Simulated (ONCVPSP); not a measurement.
# An ONCV potential for Cu, from input to tests

Do these settings give a usable potential? It is generated, then checked for transferability, scattering, ghosts and hardness.

Method: ONCVPSP 4.0.1.1 (patched build), PBE, scalar-relativistic.

### Step 1. The design

Typed settings, in words:

```json
{
  "element": "copper (Cu, Z = 29)",
  "type": "optimised norm-conserving Vanderbilt (ONCV)",
  "frozen core": "[Ar]",
  "valence charge": "11",
  "reference configuration": "3d10 4s1",
  "partial waves": "4s: rc 2.05 bohr, ncon 4, nbas 8, qcut 3 1/bohr, 2 projectors, debl 1.5 Ha; p scattering state at 0.08 Ha: rc 1.65 bohr, ncon 4, nbas 7, qcut 5.8 1/bohr, 1 projector; 3d: rc 1.10 bohr, ncon 4, nbas 9, qcut 13.5 1/bohr, 2 projectors, debl 2.8 Ha",
  "local potential": "polynomial inside 0.70 bohr (lpopt 5, dvloc0 4 Ha)",
  "core correction": "Teter function, fcfact 5.75, rcfact 1.15"
}
```

The outer shells as boxes (Hund's rule for the drawing; the calculation is spin-unpolarised):

```
[Ar] core
3d [↑↓][↑↓][↑↓][↑↓][↑↓]
4s [↑ ]
```

An earlier all-electron run gives the scale for the radii.

All-electron outer shells of the reference configuration (PBE, scalar-relativistic, ld1.x):

```
shell  level (eV)  outermost node (bohr)  outermost maximum (bohr)
   3p      -72.14                   0.26                      0.62
   3d       -5.04                      –                      0.60
   4s       -4.61                   0.89                      2.27
   4p       -0.70                   0.97                      3.65
```

### Step 2. Generating the potential

The input, Cu.dat:

```
# ATOM AND REFERENCE CONFIGURATION
# atsym  z   nc   nv     iexc    psfile
  Cu 29.00    5    2        4      upf
#
#   n    l    f
    1    0    2.00
    2    0    2.00
    2    1    6.00
    3    0    2.00
    3    1    6.00
    3    2   10.00
    4    0    1.00
#
# PSEUDOPOTENTIAL AND OPTIMIZATION
# lmax
    2
#
#   l,   rc,      ep,       ncon, nbas, qcut
    0    2.05    0.00    4    8    3.00
    1    1.65    0.08    4    7    5.80
    2    1.10    0.00    4    9   13.50
#
# LOCAL POTENTIAL
# lloc, lpopt,  rc(5),   dvloc0
    4    5    0.70    4.00
#
# VANDERBILT-KLEINMAN-BYLANDER PROJECTORs
# l, nproj, debl
    0    2    1.50
    1    1    3.30
    2    2    2.80
#
# MODEL CORE CHARGE
# icmod, fcfact, rcfact
    3    5.75    1.15
#
# LOG DERIVATIVE ANALYSIS
# epsh1, epsh2, depsh
   -2.00    5.00    0.02
#
# OUTPUT GRID
# rlmax, drl
    6.00    0.01
#
# TEST CONFIGURATIONS
# ncnf
    4
# nvcnf
#   n    l    f
    2
    3    2   10.00
    4    0    0.00
#
    2
    3    2    9.00
    4    0    0.00
#
    2
    3    2    8.00
    4    0    0.00
#
    3
    3    2    9.00
    4    0    1.00
    4    1    1.00
#
```

The run is started by

```console
$ oncvpsp.x < Cu.dat > Cu.out
```

What the program wrote to Cu.out (without the consistency checks and plot data):

```text
ONCVPSP  (Optimized Norm-Conservinng Vanderbilt PSeudopotential)
scalar-relativistic version 4.0.1.1, modified

#   n    l    f        energy (Ha)
    1    0    2.00    -3.2527452E+02
    2    0    2.00    -3.9045224E+01
    2    1    6.00    -3.3698282E+01
    3    0    2.00    -4.2152924E+00
    3    1    6.00    -2.6512387E+00
    3    2   10.00    -1.8516466E-01
    4    0    1.00    -1.6941097E-01

Reference configufation results
  iterations    31
  all-electron total energy (Ha)   -1.65484922D+03

Begin loop to  construct optimized pseudo wave functions
and semi-local pseudopoentials for all angular momenta

   Wellstate for l =  0  n =  5
     eigenvalue =   1.3306
     asymptotic potential =   1.8306
     half-point radius =  3.2536

Calculating optimized projector #   1

 for l=   0

    Fraction of norm inside rc  0.250484
    Optimizing pswf for qcut=   2.99 a_B^-1,  ecut=   4.48 Ha
    Residual kinetic energy error=  1.60D-03 Ha

    Energy error per electron        Cutoff
         Ha          eV             Ha
         0.01000     0.27211        2.73
         0.00100     0.02721        5.44
         0.00010     0.00272       32.47
         0.00001     0.00027       41.19

Calculating optimized projector #   2

 for l=   0

    Fraction of norm inside rc  0.261583
    Optimizing pswf for qcut=   2.99 a_B^-1,  ecut=   4.48 Ha
    Residual kinetic energy error=  3.24D-02 Ha

    Energy error per electron        Cutoff
         Ha          eV             Ha
         0.01000     0.27211        5.47
         0.00100     0.02721       11.65
         0.00010     0.00272       34.29
         0.00001     0.00027       55.26

   Wellstate for l =  1  n =  4
     eigenvalue =   0.0800
     asymptotic potential =   0.5800
     half-point radius =  5.2143

Calculating optimized projector #   1

 for l=   1

    Fraction of norm inside rc  0.067853
    Optimizing pswf for qcut=   5.81 a_B^-1,  ecut=  16.89 Ha
    Residual kinetic energy error=  7.88D-04 Ha

    Energy error per electron        Cutoff
         Ha          eV             Ha
         0.01000     0.27211        8.26
         0.00100     0.02721       16.24
         0.00010     0.00272       48.34
         0.00001     0.00027       60.00

   Wellstate for l =  2  n =  5
     eigenvalue =   2.6148
     asymptotic potential =   3.1148
     half-point radius =  3.0889

Calculating optimized projector #   1

 for l=   2

    Fraction of norm inside rc  0.656425
    Optimizing pswf for qcut=  13.51 a_B^-1,  ecut=  91.28 Ha
    Residual kinetic energy error=  3.28D-05 Ha

    Energy error per electron        Cutoff
         Ha          eV             Ha
         0.01000     0.27211       64.20
         0.00100     0.02721       75.61
         0.00010     0.00272       84.94
         0.00001     0.00027      386.37

Calculating optimized projector #   2

 for l=   2

    Fraction of norm inside rc  0.060833
    Optimizing pswf for qcut=  13.51 a_B^-1,  ecut=  91.28 Ha
    Residual kinetic energy error=  2.23D-05 Ha

    Energy error per electron        Cutoff
         Ha          eV             Ha
         0.01000     0.27211       60.53
         0.00100     0.02721       74.37
         0.00010     0.00272       84.89
         0.00001     0.00027      110.15

Construct Vanderbilt / Kleinmman-Bylander projectors

B matrix Hermiticity error, ll=   0
   1   2    7.4453E-05

  Orthonormal projector coefficients  1.0176E+01  7.6848E-01

B matrix Hermiticity error, ll=   2
   1   2   -3.0979E-04

  Orthonormal projector coefficients -9.7999E+00 -3.1581E+00

Model core correction analysis
  based on d2Exc/dn_idn_j

d2excae - all-electron derivatives

   -2.460790D-02   -7.274296D-03
   -7.272240D-03   -3.482237D-02

d2excps - pseudofunction derivatives with no core correction

   -3.966789D-02   -7.812995D-03
   -7.810385D-03   -3.580963D-02

rms 2nd derivative error    7.555753E-03

rmatch, rhocmatch    0.8952    9.5989

Teter function model core charge with specified parameters

d2excps - pseudofunction derivatives with core correction

   -3.094717D-02   -7.671372D-03
   -7.668750D-03   -3.575150D-02

rms 2nd derivative error    3.215764E-03

Pseudoatom total energy  -49.615648

Diagnostic tests using Vanderbilt-Kleinman-Bylander pseudopotentials
  1 or more projectors used as specified by nproj input data

   l    rcore       rmatch      e in        delta e   norm test  slope test

   0   2.0560153   2.1184403  -0.1694110  -0.0000004   1.0000165   1.0000049
   0   2.0560153   2.1184403   1.3305890   0.0000008   1.0001481   1.0001481

   1   1.6576736   1.7080042   0.0800000   0.0000069   1.0000001   1.0000001

   2   1.1036626   1.1371722  -0.1851647  -0.0000049   1.0001292   1.0001330
   2   1.1036626   1.1371722   2.6148353   0.0000283   1.0003654   1.0003654

 Testing for bound ghosts
   n   l    E NL Schr. Eq   E Basis Diag.   E Cutoff

       0                       -6.194872     61.57  WARNING - GHOST(-)
   1   0       -0.169411       -0.157316     61.57

       1                       -1.076913     54.89  WARNING - GHOST(-)
   2   1       -0.025588        0.104972     54.89

   3   2       -0.185170       -0.169755    363.70

 Testing for highly-localized positive-energy ghosts
       l    <radius>/rc     E Basis Diag.   E Cutoff

Test configuration 0

   n   l     f        eae           eps        diff
   1   0  2.0000 -325.27451999
   2   0  2.0000  -39.04522397
   2   1  6.0000  -33.69828223
   3   0  2.0000   -4.21529237
   3   1  6.0000   -2.65123870
   3   2 10.0000   -0.18516466   -0.18516961   -4.94D-06
   4   0  1.0000   -0.16941097   -0.16941141   -4.36D-07

    Total energies and differences
      AE_ref= -1.65484922D+03  AE_tst= -1.65484922D+03  dif=  0.00D+00
      PS_ref= -4.96156478D+01  PS_tst= -4.96156478D+01  dif= -1.17D-12
      PSP excitation error=  1.17D-12

Test configuration 1

   n   l     f        eae           eps        diff
   1   0  2.0000 -325.59186900
   2   0  2.0000  -39.35290449
   2   1  6.0000  -34.00678728
   3   0  2.0000   -4.53200588
   3   1  6.0000   -2.96913099
   3   2 10.0000   -0.50194273   -0.49986892    2.07D-03

    Total energies and differences
      AE_ref= -1.65484922D+03  AE_tst= -1.65454971D+03  dif=  3.00D-01
      PS_ref= -4.96156478D+01  PS_tst= -4.93162463D+01  dif=  2.99D-01
      PSP excitation error=  1.12D-04

Test configuration 2

   n   l     f        eae           eps        diff
   1   0  2.0000 -326.21755518
   2   0  2.0000  -39.99094519
   2   1  6.0000  -34.64342349
   3   0  2.0000   -5.15541721
   3   1  6.0000   -3.58743895
   3   2  9.0000   -1.08881248   -1.08912345   -3.11D-04

    Total energies and differences
      AE_ref= -1.65484922D+03  AE_tst= -1.65376575D+03  dif=  1.08D+00
      PS_ref= -4.96156478D+01  PS_tst= -4.85338173D+01  dif=  1.08D+00
      PSP excitation error=  1.64D-03

Test configuration 3

psatom: WARNING lschvkbb convergence error n,l,iter=   3   2   3
ea(ii),et,emin,emax -1.851696E-01 -2.036866E-01 -2.036866E-01 -2.036866E-01
run_config: WARNING for fully non-local PS atom, stg. 1
 WARNING no output for configuration 4

Test configuration 4

   n   l     f        eae           eps        diff
   1   0  2.0000 -325.54362791
   2   0  2.0000  -39.33152064
   2   1  6.0000  -33.98272063
   3   0  2.0000   -4.48747822
   3   1  6.0000   -2.91886881
   3   2  9.0000   -0.42582113   -0.43163806   -5.82D-03
   4   0  1.0000   -0.26246924   -0.26163783    8.31D-04
   4   1  1.0000   -0.07749911   -0.07725266    2.46D-04

    Total energies and differences
      AE_ref= -1.65484922D+03  AE_tst= -1.65459886D+03  dif=  2.50D-01
      PS_ref= -4.96156478D+01  PS_tst= -4.93631755D+01  dif=  2.52D-01
      PSP excitation error= -2.11D-03
```

Wall time 2.4 s (1 thread of AMD EPYC 9R45, shared host).

Partial waves on a coarse radial grid (AE all-electron, PS pseudo):

```
r (bohr)   3d AE   3d PS
   0.103  0.1101  0.0248
   0.205  0.4001  0.1694
   0.308  0.6784  0.4516
   0.410  0.8608  0.7684
   0.513  0.9514  0.9976
   0.615  0.9716  1.0746
   0.718  0.9484  1.0315
   0.820  0.9017  0.9401
   0.923  0.8438  0.8522
   1.025  0.7829  0.7832
   1.128  0.7223  0.7222
   1.230  0.6651  0.6650
   1.332  0.6117  0.6116
   1.435  0.5619  0.5619
   1.538  0.5165  0.5164
   1.640  0.4754  0.4753
   1.743  0.4376  0.4375
   1.845  0.4035  0.4034
   1.948  0.3722  0.3721
   2.050  0.3439  0.3439
   2.153  0.3179  0.3178
   2.255  0.2943  0.2942
   2.358  0.2725  0.2724
   2.460  0.2527  0.2526
   2.562  0.2345  0.2345
   2.665  0.2176  0.2176
```

Densities times 4π (e/bohr³); a dash where the program caps the true core:

```
r (bohr)  pseudo valence  true core  model core
   0.103          0.5984          –       53.47
   0.308           21.51      169.6       41.49
   0.513           37.84      46.55       24.67
   0.718           20.68      22.87        10.9
   0.923           8.579       8.29       3.373
   1.128           4.169      2.693      0.6416
   1.332           2.193     0.8538     0.05264
   1.538           1.226     0.2673   2.468e-05
   1.743          0.7319    0.08493     0.00112
   1.948          0.4597    0.02735   0.0001296
   2.153          0.3004   0.008941    3.04e-05
   2.358          0.2025   0.002959   3.465e-05
   2.562          0.1401  0.0009974   6.626e-08
```

### Step 3. The configuration tests of the same run

1 test gave no usable energy difference (3d8 4s0).

Energies count from the reference configuration 3d10 4s1; the error is all-electron less pseudo.

| valence configuration | charge | ΔE all-electron (eV) | error AE − PS (meV) |
| --- | --- | --- | --- |
| 3d10 4s0 | +1 | 8.150 | +3.0 |
| 3d9 4s0 | +2 | 29.483 | +45 |
| 3d9 4s1 4p1 | 0 | 6.813 | -57 |

### Step 4. Logarithmic derivatives

Taken from the files of the generation run. The phase is arctan(r·R′/R) of the radial function R, unwrapped, with energies in Ha. A pole is an energy at which the radial function vanishes at the test radius. The pseudo phase is shifted by a multiple of π to meet the all-electron one at the reference energy. Levels narrower than the energy grid can be missing from the poles. The last column is the largest difference on the grid between −0.5 and +0.5 Ha.

| channel | radius (bohr) | reference (Ha) | poles AE | poles PS | window around the reference with phases within 0.05 rad (Ha) | largest difference near zero (rad) |
| --- | --- | --- | --- | --- | --- | --- |
| s | 2.08 | -0.17 | 1.67 | 1.67 | below 3.4 | 0.000 |
| p | 1.68 | 0.08 | 4.67 | -1.04, 4.04 | -0.7 to 4.2 | 0.011 |
| d | 1.12 | -0.19 | 1.31 | 1.31 | the whole range | 0.000 |

Phases (rad) along the scan:

```
E (Ha)    p AE    p PS    s AE    s PS
 -1.98   1.306   4.281   1.189   1.188
 -1.62   1.233   4.201   1.113   1.111
 -1.26   1.161   3.929   0.985   0.984
 -0.90   1.074   1.218   0.735   0.735
 -0.54   0.954   0.980   0.183   0.183
 -0.18   0.771   0.774  -0.621  -0.621
  0.18   0.474   0.474  -1.091  -1.091
  0.54   0.018   0.026  -1.308  -1.308
  0.90  -0.485  -0.475  -1.427  -1.427
  1.26  -0.852  -0.849  -1.505  -1.505
  1.62  -1.077  -1.081  -1.564  -1.564
  1.98  -1.217  -1.228  -1.615  -1.615
  2.34  -1.311  -1.328  -1.665  -1.666
  2.70  -1.378  -1.400  -1.720  -1.725
  3.06  -1.429  -1.456  -1.793  -1.807
  3.42  -1.470  -1.502  -1.907  -1.956
  3.78  -1.503  -1.543  -2.131  -2.357
  4.14  -1.533  -1.581  -2.718  -3.598
  4.50  -1.559  -1.618  -3.725  -4.293
  4.86  -1.584  -1.657  -4.207  -4.505
```

### Step 5. Convergence and ghost test

Read off the output, the cutoffs (Ha) at which the residual kinetic energy of the hardest occupied pseudo-wave falls to 1 and 0.1 mHa per electron: 76 Ha and 85 Ha.

The program's own ghost test: GHOST(-) flagged for s at -168.6 eV, p at -29.3 eV; no localised positive-energy state flagged.

Cutoff (Ha) at which the first wave of each channel reaches a given error (Ha per electron):

```
  error     s     p      d
1.0e-02   2.7   8.3   64.2
3.2e-03   3.8  13.0   70.3
1.0e-03   5.4  16.2   75.6
3.2e-04  13.7  30.4   80.7
1.0e-04  32.5  48.3   84.9
3.2e-05  37.8  53.7   93.9
1.0e-05  41.2  60.0  386.4
```

### Step 6. What came out

| quantity | value |
| --- | --- |
| cutoffs for 1 and 0.1 mHa per electron, occupied waves | 76 Ha and 85 Ha |
| bound ghosts | s at -168.57 eV, p at -29.30 eV |
| GHOST(+) flags | none at low energy |
| largest test error (AE − PS) | -57 meV, for 3d9 4s1 4p1 (1 test unsolved) |
| largest phase difference near zero energy, channels read | 0.011 rad |
| rms error of d²Exc/dn², without and with the model core | 7.56 and 3.22 mHa |

In words: A bound ghost (s, p) makes it unfit for use: electrons can fall into a state that the atom doesn't have. By total energies transferability is fair where solved: the largest error is 57 meV on 6.8 eV, for 3d9 4s1 4p1. Of the tests 1 gave no usable energy difference, which is a warning in itself. It counts as very hard, with 76 Ha needed at the looser tolerance. At the looser tolerance the 3d wave is the slowest; 4s needs 5 Ha. Near zero energy the phases of the channels with partial waves agree within 0.011 rad. The pseudo curves have a pole with no partner nearby in the atom's: p at -1.04 Ha.
